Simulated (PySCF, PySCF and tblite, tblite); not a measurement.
# C₅H₆NOS+: a path driven as rotation about a bond, and NMR exchange, part 2 of 2

PySCF and tblite. Atoms count from 0. The steps go on from the part before.

## (7) Shieldings, saddle of leg 1: PBE0/pcSseg-1

What the job is given:

```
{"job": {"kind": "nmr", "xc": "PBE0", "basis": "pcSseg-1", "pop": false}, "charge": 1, "multiplicity": 1}
C     -2.366845    -0.325032    -0.741909
O     -1.456548    -0.369699     0.365188
C     -0.201386    -0.008883     0.312071
C      0.818824    -0.941552    -0.004541
C      2.144699    -0.648345     0.130235
S      2.747399     0.860884     0.645844
C      1.261734     1.714877     0.853862
N      0.084742     1.246905     0.689861
H     -3.303959    -0.721535    -0.358802
H     -2.006063    -0.946779    -1.564205
H     -2.506733     0.706930    -1.069014
H      0.519326    -1.929640    -0.327026
H      2.903224    -1.389054    -0.085412
H      1.361587     2.750920     1.153849
```

Output:

```text
coarse grid: 12928 points
cycle   1  E = -721.2965003924  dE =  1.830e+00  |g| = 6.206e-01  |ddm| = 3.648e+00
cycle   2  E = -721.1383308490  dE =  1.582e-01  |g| = 1.083e+00  |ddm| = 1.324e+00
cycle   3  E = -721.3691512519  dE = -2.308e-01  |g| = 1.612e-01  |ddm| = 9.660e-01
cycle   4  E = -721.3742779831  dE = -5.127e-03  |g| = 7.134e-02  |ddm| = 2.065e-01
cycle   5  E = -721.3754318053  dE = -1.154e-03  |g| = 2.484e-02  |ddm| = 7.835e-02
cycle   6  E = -721.3755806161  dE = -1.488e-04  |g| = 8.021e-03  |ddm| = 2.769e-02
cycle   7  E = -721.3755953035  dE = -1.469e-05  |g| = 1.903e-03  |ddm| = 7.574e-03
cycle   8  E = -721.3755960139  dE = -7.104e-07  |g| = 6.994e-04  |ddm| = 2.050e-03
final grid: 122224 points
cycle   9  E = -721.4347632043  dE = -2.030e-05  |g| = 1.221e-02  |ddm| = 2.955e-02
cycle  10  E = -721.4347147255  dE =  4.848e-05  |g| = 1.921e-02  |ddm| = 2.450e-02
cycle  11  E = -721.4347940324  dE = -7.931e-05  |g| = 2.025e-03  |ddm| = 1.697e-02
cycle  12  E = -721.4347949653  dE = -9.330e-07  |g| = 4.800e-04  |ddm| = 1.834e-03
cycle  13  E = -721.4347950114  dE = -4.606e-08  |g| = 1.750e-04  |ddm| = 5.686e-04
cycle  14  E = -721.4347950190  dE = -7.634e-09  |g| = 5.444e-05  |ddm| = 2.280e-04
cycle  15  E = -721.4347950199  dE = -8.197e-10  |g| = 2.071e-05  |ddm| = 7.816e-05
converged SCF energy = -721.4347950199

GIAO shielding tensors (ppm)
atom      isotropic    diamagn.    paramagn.     s11        s22        s33       span
  0 C      113.057     244.492    -131.435     71.765     84.419    182.986    111.221
  1 O      145.265     401.021    -255.756     -5.851    117.281    324.366    330.216
  2 C        1.964     250.143    -248.179    -70.627    -32.794    109.312    179.939
  3 C       56.808     255.921    -199.113    -41.882     30.569    181.735    223.617
  4 C       11.283     260.718    -249.435   -117.940    -12.915    164.704    282.643
  5 S      180.787    1053.990    -873.202   -226.961     86.318    683.005    909.966
  6 C        3.429     256.122    -252.693   -111.851     -8.426    130.564    242.415
  7 N      -99.297     331.966    -431.263   -417.878   -152.949    272.936    690.815
  8 H       25.909      26.565      -0.656     23.352     23.875     30.501      7.148
  9 H       27.131      28.885      -1.755     23.202     25.567     32.623      9.420
 10 H       26.834      28.244      -1.410     22.858     25.137     32.507      9.649
 11 H       23.386      31.156      -7.770     19.433     23.005     27.719      8.286
 12 H       21.720      27.731      -6.010     18.540     20.875     25.746      7.206
 13 H       20.999      26.990      -5.991     16.686     20.133     26.178      9.493
```

Wall time 18 s (1 thread of Intel Xeon 6975P-C, shared host); peak memory 0.81 GiB.

In short: HOMO -13.08 eV, LUMO -8.05 eV.

Orbitals, density, ELF and potential are computed afterwards from the orbital file.

Frontier orbitals at PBE0/pcSseg-1, with the share of their density that lies nearest to each atom:

```csv
orbital,energy (eV),lies on
HOMO,-13.08,N7 36 %; O1 24 %; S5 7 %
LUMO,-8.05,"C2 26 %; S5 22 %; C4, C6 about 16 % each"
```

ELF in a plane through or near 9 of the atoms.

Values, 10 rows by 14 columns:
```
0.00 0.00 0.00 0.00 0.00 0.00 0.00 0.00 0.00 0.00 0.00 0.00 0.00 0.00
0.00 0.00 0.00 0.00 0.00 0.00 0.00 0.00 0.00 0.00 0.00 0.00 0.00 0.00
0.00 0.00 0.00 0.19 1.00 0.93 0.03 0.37 0.00 0.00 0.00 0.00 0.00 0.00
0.00 0.00 0.04 0.02 0.81 0.38 0.75 0.91 0.02 0.09 0.38 0.01 0.00 0.00
0.00 0.08 0.81 0.69 0.84 0.53 0.68 0.59 0.21 0.46 0.68 0.35 0.02 0.00
0.00 0.08 0.80 0.61 0.74 0.38 0.61 0.62 0.46 0.47 0.71 0.86 0.12 0.00
0.00 0.00 0.02 0.08 0.72 0.35 0.18 0.66 0.01 0.24 0.50 0.03 0.00 0.00
0.00 0.00 0.00 0.87 1.00 0.26 0.67 0.99 0.11 0.00 0.00 0.00 0.00 0.00
0.00 0.00 0.00 0.00 0.04 0.00 0.00 0.02 0.00 0.00 0.00 0.00 0.00 0.00
0.00 0.00 0.00 0.00 0.00 0.00 0.00 0.00 0.00 0.00 0.00 0.00 0.00 0.00
```
The map spans 11.9 Å across and 10.2 Å up, centred on the molecule. Atoms in the plane (x, y in Å): C0 (2.5, 0.1), C3 (-0.6, -1.1), C4 (-1.9, -1.1), S5 (-2.9, 0.3), C6 (-1.7, 1.5), N7 (-0.5, 1.3), H11 (0.0, -2.0), H12 (-2.5, -2.1), H13 (-2.1, 2.5).

log10 of the density (e/Å³) in the same plane.

Ten even steps from ' ' (-4.0) to '@' (1.7):
```
                                                        
                                                        
              ....::....                                
            ..--====----::::..                          
          ..--==++**++======--::..                      
        ..::--++**##**++++++====::::::::::....          
    ..::----==++**##########**==------====--::..        
    ::--==++++****##@@##%%%%**++====++++++==--::..      
  ..::--++****##############**++++++******++==--::..    
  ..--==++**##@@##**++++**####****####%%##**++==--..    
  ..::==++****####********####******######**++==::..    
    ::--====++**##%%####%%##**++++++++****++==--::      
    ..::----==**##%%####%%##**++======++====--::..      
      ..::--==**####******##**++----------::::..        
        ..::==++**++++==++++++==--::........            
          ::--======----======--::..                    
            ..::::::....::::::..                        
                                                        
                                                        
                                                        
```
The map spans 11.9 Å across and 10.2 Å up, centred on the molecule. Atoms in the plane (x, y in Å): C0 (2.5, 0.1), C3 (-0.6, -1.1), C4 (-1.9, -1.1), S5 (-2.9, 0.3), C6 (-1.7, 1.5), N7 (-0.5, 1.3), H11 (0.0, -2.0), H12 (-2.5, -2.1), H13 (-2.1, 2.5).

On the surface of density 0.002 e/bohr³ the electrostatic potential runs from 2.64 V near N7 to 5.86 V near H13.

## (8) Shieldings, end: PBE0/pcSseg-1

What the job is given:

```
{"job": {"kind": "nmr", "xc": "PBE0", "basis": "pcSseg-1", "pop": false}, "charge": 1, "multiplicity": 1}
C     -2.223472    -0.605543    -0.607075
O     -1.552132     0.380497     0.163920
C     -0.274201     0.374833     0.348059
C      0.633273    -0.589809    -0.175919
C      1.969998    -0.529877     0.066502
S      2.743544     0.672278     1.004494
C      1.361219     1.619397     1.440310
N      0.152619     1.401826     1.110874
H     -3.277044    -0.332917    -0.569839
H     -2.091376    -1.601510    -0.178562
H     -1.882775    -0.595543    -1.644795
H      0.254188    -1.397081    -0.785158
H      2.638474    -1.275295    -0.341543
H      1.571390     2.482199     2.059210
```

Output:

```text
coarse grid: 12928 points
cycle   1  E = -721.3199816740  dE =  1.851e+00  |g| = 5.881e-01  |ddm| = 3.647e+00
cycle   2  E = -721.1836634463  dE =  1.363e-01  |g| = 1.022e+00  |ddm| = 1.164e+00
cycle   3  E = -721.3833534890  dE = -1.997e-01  |g| = 1.861e-01  |ddm| = 8.364e-01
cycle   4  E = -721.3904744348  dE = -7.121e-03  |g| = 6.436e-02  |ddm| = 2.116e-01
cycle   5  E = -721.3914014284  dE = -9.270e-04  |g| = 2.195e-02  |ddm| = 7.299e-02
cycle   6  E = -721.3915134376  dE = -1.120e-04  |g| = 8.749e-03  |ddm| = 2.583e-02
cycle   7  E = -721.3915314612  dE = -1.802e-05  |g| = 1.788e-03  |ddm| = 8.061e-03
cycle   8  E = -721.3915320504  dE = -5.892e-07  |g| = 6.702e-04  |ddm| = 1.792e-03
final grid: 122224 points
cycle   9  E = -721.4512287212  dE = -2.645e-05  |g| = 1.253e-02  |ddm| = 3.621e-02
cycle  10  E = -721.4511765248  dE =  5.220e-05  |g| = 2.037e-02  |ddm| = 2.385e-02
cycle  11  E = -721.4512603608  dE = -8.384e-05  |g| = 2.080e-03  |ddm| = 1.612e-02
cycle  12  E = -721.4512612714  dE = -9.106e-07  |g| = 3.018e-04  |ddm| = 1.588e-03
cycle  13  E = -721.4512612918  dE = -2.041e-08  |g| = 1.346e-04  |ddm| = 5.078e-04
cycle  14  E = -721.4512612960  dE = -4.236e-09  |g| = 3.543e-05  |ddm| = 1.510e-04
cycle  15  E = -721.4512612962  dE = -1.996e-10  |g| = 1.834e-05  |ddm| = 4.216e-05
converged SCF energy = -721.4512612962

GIAO shielding tensors (ppm)
atom      isotropic    diamagn.    paramagn.     s11        s22        s33       span
  0 C      126.617     247.061    -120.445     96.335    103.926    179.590     83.254
  1 O      100.809     395.680    -294.870   -100.472    115.050    287.850    388.322
  2 C        9.883     250.043    -240.160    -62.817    -16.325    108.792    171.608
  3 C       71.232     259.902    -188.670    -28.361     50.215    191.841    220.202
  4 C       13.217     259.436    -246.219   -113.124    -13.131    165.907    279.031
  5 S      212.355    1053.938    -841.583   -199.242    158.061    678.245    877.487
  6 C        7.416     255.928    -248.512   -100.155     -8.426    130.828    230.983
  7 N      -86.286     330.650    -416.936   -403.219   -127.656    272.016    675.234
  8 H       26.134      26.355      -0.221     22.008     24.986     31.407      9.400
  9 H       27.199      28.868      -1.669     23.765     25.203     32.629      8.865
 10 H       27.195      29.179      -1.984     23.777     25.169     32.638      8.862
 11 H       23.990      32.920      -8.930     19.658     23.489     28.823      9.165
 12 H       21.993      28.328      -6.335     18.831     21.370     25.777      6.946
 13 H       21.367      26.415      -5.048     17.016     20.843     26.241      9.225
```

Wall time 14 s (1 thread of Intel Xeon 6975P-C, shared host); peak memory 0.81 GiB.

This run: HOMO -13.07 eV, LUMO -7.67 eV.

## (9) The path in numbers

What the job is given:

```
{"job": {"smiles": "COc1cc[s+]cn1", "charge": 1, "mult": 1, "motion": "rotation", "what": "aryl ether", "atoms": [2, 1], "drives": [{"terms": [["t", [3, 2, 1, 0], 0.5], ["t", [7, 2, 1, 0], 0.5]], "by": 180, "n": 12}], "study": "path", "level": {"kind": "nmr", "xc": "PBE0", "basis": "pcSseg-1"}, "fields": [60, 80, 250], "first": 3, "seed": 624, "kind": "path"}, "charge": 1, "multiplicity": 1}
C     -2.382167    -0.138438    -0.442563
O     -1.164712    -0.878471    -0.401208
C     -0.082436    -0.319518     0.017551
C      1.111811    -1.098767     0.042009
C      2.293083    -0.592161     0.469509
S      2.510000     1.018005     1.026135
C      0.905031     1.609560     0.846272
N     -0.113159     0.966905     0.413762
H     -2.654210     0.207134     0.555840
H     -3.133187    -0.825458    -0.825676
H     -2.282810     0.725350    -1.101532
H      1.042377    -2.122642    -0.296516
H      3.190126    -1.194498     0.483116
H      0.759574     2.642526     1.136492
```

Output:

```text
stationary points (kcal/mol above the start)
  n  kind          group   xTB      DFT    lowest mode
  0  minimum      Cs       0.00     0.00      56.3
  1  saddle       C1      18.32    16.09    -263.8
  2  minimum      Cs       5.10     5.64      65.3

GFN2-xTB energies: T/K, barrier G, reaction G (kcal/mol), k forward, k back (1/s)
 150.00    17.55     5.27   1.66e-13   7.87e-06
 200.00    17.61     5.29   4.82e-07      0.293
 250.00    17.66     5.31    0.00378        166
 298.15    17.72     5.32       1.27      1e+04
 350.00    17.80     5.33        112   2.38e+05
 400.00    17.87     5.33   2.86e+03   2.32e+06
 500.00    18.04     5.32   2.71e+05    5.7e+07

PBE0/pcSseg-1 + D3(BJ) energies: T/K, barrier G, reaction G (kcal/mol), k forward, k back (1/s)
 150.00    15.32     5.81   3.02e-10     0.0866
 200.00    15.37     5.83   0.000134        315
 250.00    15.42     5.85      0.342   4.41e+04
 298.15    15.49     5.86       55.3   1.08e+06
 350.00    15.56     5.86   2.81e+03   1.28e+07
 400.00    15.64     5.86   4.78e+04   7.62e+07
 500.00    15.80     5.85   2.58e+06    9.3e+08
```

Barriers by level (kcal/mol; entropies in cal/(mol K)). Zero-point and thermal terms come from xTB in every row. ΔG‡ leaves symmetry out; the rate counts equivalent paths (a factor of 2); effective ΔG‡, where given, is the barrier that would give that rate by Eyring's equation alone:

```csv
level,ΔE‡,with zero-point,ΔH‡,ΔS‡,ΔG‡ (298 K),ΔE of reaction,k at 298 K (1/s),effective ΔG‡
GFN2-xTB,18.32,17.45,17.14,-2.0,17.72,5.10,1.3,17.31
PBE0/pcSseg-1 + D3(BJ),16.08,15.21,14.90,-2.0,15.49,5.64,55,15.08
```

Sites that the driver pairs across this motion, and where their lines would merge (no couplings; faster rotations or exchange between molecules can average them sooner):

```csv
nucleus,sites: shielding (ppm),proton frequency (MHz),spread (Hz),coalescence (K),lines at 298 K
13C,C3: 62.1; C3 (end): 71.2,250,577,not given,–
15N,N7: -67.4; N7 (end): -86.3,250,480,not given,–
13C,C4: 19.9; C4 (end): 13.2,250,422,not given,–
13C,C6: 2.5; C6 (end): 7.4,250,309,not given,–
13C,C0: 125.0; C0 (end): 126.6,250,104,not given,–
1H,H11: 23.58; H11 (end): 23.99,250,103,not given,–
1H,H12: 22.30; H12 (end): 21.99,250,77,not given,–
13C,C2: 10.8; C2 (end): 9.9,250,55,not given,–
```

A dash: the driver gave no coalescence for this row (it judged the minor form too scarce).

Rows that set an atom against itself at the end compare its shielding in the two forms.

## (10) Outcome

What follows sums up all 2 parts.

| quantity | value |
| --- | --- |
| barrier (PBE0/pcSseg-1 + D3(BJ)) | ΔE‡ 16.1, ΔG‡(298 K) 15.5 kcal/mol |
| barrier (GFN2-xTB) | ΔE‡ 18.3 kcal/mol |
| rate at 298 K | 55 s⁻¹ |
| end of the path | 5.6 kcal/mol from the start |

DFT puts the top 16.1 kcal/mol above the start (xTB: 18.3); the rate from the DFT barrier is 55 s⁻¹ at 298 K. An error of 1.4 kcal/mol changes that rate tenfold.
